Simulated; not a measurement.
# SnF2: the cost of one run

Computed with an electronic-structure code (DFT PBE, scalar-relativistic, plane waves, PAW, unless a step's input says otherwise).

2 further runs of the same task are left out: 1 that didn't finish, 1 set aside as unsound or not needed.

## (1) Starting point

Symmetry: R-3m, No. 166, trigonal system. The conventional cell has a = 5.488 Å, b = 5.488 Å, c = 13.282 Å, α = 90.00°, β = 90.00°, γ = 120.00°. Around Sn (site symmetry 3m) lie 1 Sn at 2.25 Å. F (site symmetry 3m) has 1 F at 1.23 Å as nearest neighbours.

Coordinates:

```cif
data_structure
_symmetry_space_group_name_H-M 'P 1'
_symmetry_Int_Tables_number 1
_cell_length_a 5.4446
_cell_length_b 5.4446
_cell_length_c 5.4446
_cell_angle_alpha 60.533
_cell_angle_beta 60.533
_cell_angle_gamma 60.533
_cell_volume 115.50
loop_
_atom_site_label
_atom_site_type_symbol
_atom_site_fract_x
_atom_site_fract_y
_atom_site_fract_z
_atom_site_occupancy
Sn1 Sn 0.91543 0.91543 0.91543 1
Sn2 Sn 0.08457 0.08457 0.08457 1
F1 F 0.42608 0.42608 0.42608 1
F2 F 0.57392 0.57392 0.57392 1
F3 F 0.66680 0.66680 0.66680 1
F4 F 0.33320 0.33320 0.33320 1
```

Recipe of the guess: random cell by space group and Wyckoff sites (R-3m, No. 166). Lengths come from tabulated atomic sizes and are only a guess.

## (2) A first look at the guess

Contents of input.yaml:

```yaml
crystal:
  lattice:
    - [2.74420811, 1.58436929, 4.42749718]
    - [-2.74420811, 1.58436929, 4.42749718]
    - [0.0, -3.16873858, 4.42749718]
  atoms:
    - { symbol: Sn, position: [0.91542914, 0.91542914, 0.91542914] }
    - { symbol: Sn, position: [0.08457086, 0.08457086, 0.08457086] }
    - { symbol: F, position: [0.42607539, 0.42607539, 0.42607539] }
    - { symbol: F, position: [0.57392461, 0.57392461, 0.57392461] }
    - { symbol: F, position: [0.66679591, 0.66679591, 0.66679591] }
    - { symbol: F, position: [0.33320409, 0.33320409, 0.33320409] }
basis:
  ecutwfc: 420
kpoints:
  mp_grid: { grid: [6, 6, 6] }
hamiltonian:
  xc: pbe
scf:
  occupations: { method: gaussian, width: 0.1 }
  lower_state_search: "off"
output:
  forces: true
  stress: true
  eigenvalues: true
```

The run is started by

```
> dft run input.yaml --threads 1 --pin off --max-ram 2560MiB --backend cpu --events-out ev --progress --plain --runs-dir out
```

Q: Estimate wall time and peak memory on 1 thread of Intel Xeon 6975P-C (Granite Rapids), shared host.

About 3.9 s, with a peak of 0.46 GiB.
